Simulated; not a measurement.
# GaH₃+ (doublet): inputs that go wrong at angle H3–Ga1–H4 = 125.4°

2 inputs are run for GaH₃+ (doublet) as typed; the log has to tell whether the result can be used and what must change.

The runs use an electronic-structure code, Gaussian basis; the settings change from run to run.

21 further runs of the same task are left out: 7 for a known fault of the program, 10 that didn't finish, 4 set aside as unsound or not needed.

## 1. The system

The geometry derives from a PBE0/def2-TZVP stationary point (not a proven minimum). One angle is set to the value named; bond lengths are kept. No spin-orbit coupling is included. 

4 atoms, charge 1, spin multiplicity 2.

Atoms are counted from 1 here; the program's logs count them from 0.

Bond lengths: Ga1–H3 1.532 Å, Ga1–H4 1.532 Å. Angles: H3–Ga1–H4 125.4°.

## 2. Input 1

File in.yaml:

```yaml
crystal:
  periodic: [false, false, false]
  atoms:
    - {symbol: Ga, position_ang: [0.000000, 0.009245, 0.000000]}
    - {symbol: H, position_ang: [0.000000, -2.063346, 0.000000]}
    - {symbol: H, position_ang: [0.000000, 0.711916, -1.361400]}
    - {symbol: H, position_ang: [0.000000, 0.711916, 1.361400]}
basis:
  gaussian: {orbitals: cc-pVTZ-DK}
total_charge: 1
magnetization: {spin_polarized: false, initial_magnetization: 1}
correlation: {method: sc_nevpt2, electrons: valence, active_space: {window: {electrons: 3, orbitals: 3}, places: [1, 2]}}
```

Started as:

```console
$ dft run in.yaml --threads 1 --pin off --events-out ev --progress --plain --max-ram 2393MiB
```

The program printed:

```text
Error: invalid value for `correlation.active_space`: name one of window, places and ras
```

Wall time 0.03 s (1 thread of Intel Xeon at 2.50GHz, shared host).

**Diagnosis.** The run was refused. The active space is defined twice. Cure: keep one definition.

## 3. Input 2

File in.yaml:

```yaml
crystal:
  periodic: [false, false, false]
  atoms:
    - {symbol: Ga, position_ang: [0.000000, 0.009245, 0.000000]}
    - {symbol: H, position_ang: [0.000000, -2.063346, 0.000000]}
    - {symbol: H, position_ang: [0.000000, 0.711916, -1.361400]}
    - {symbol: H, position_ang: [0.000000, 0.711916, 1.361400]}
basis:
  gaussian: {orbitals: def2-SVP}
total_charge: 1
magnetization: {spin_polarized: false, initial_magnetization: 1}
correlation: {method: sc_nevpt2, electrons: outside_noble_gas, active_space: {window: {electrons: 3, orbitals: 3}, states: [{multiplicity: 2, weights: [1, 1]}], root: 5}}
```

Launched as before.

The program printed:

```text
Error: the active space averages no state 5, counted from zero
```

It took 0.03 s on 1 thread of Intel Xeon at 2.50GHz, shared host.

**Diagnosis.** The run was refused. The root asked for lies beyond the states averaged. Cure: average more states or name a lower root.

## 4. How the runs ended

| input | level | ended | cause | time |
| --- | --- | --- | --- | --- |
| 1 | NEVPT2(3,3)/cc-pVTZ-DK | refused | the active space is defined twice | 0.03 s |
| 2 | NEVPT2(3,3)/def2-SVP | refused | the root asked for lies beyond the states averaged | 0.03 s |

2 refused.
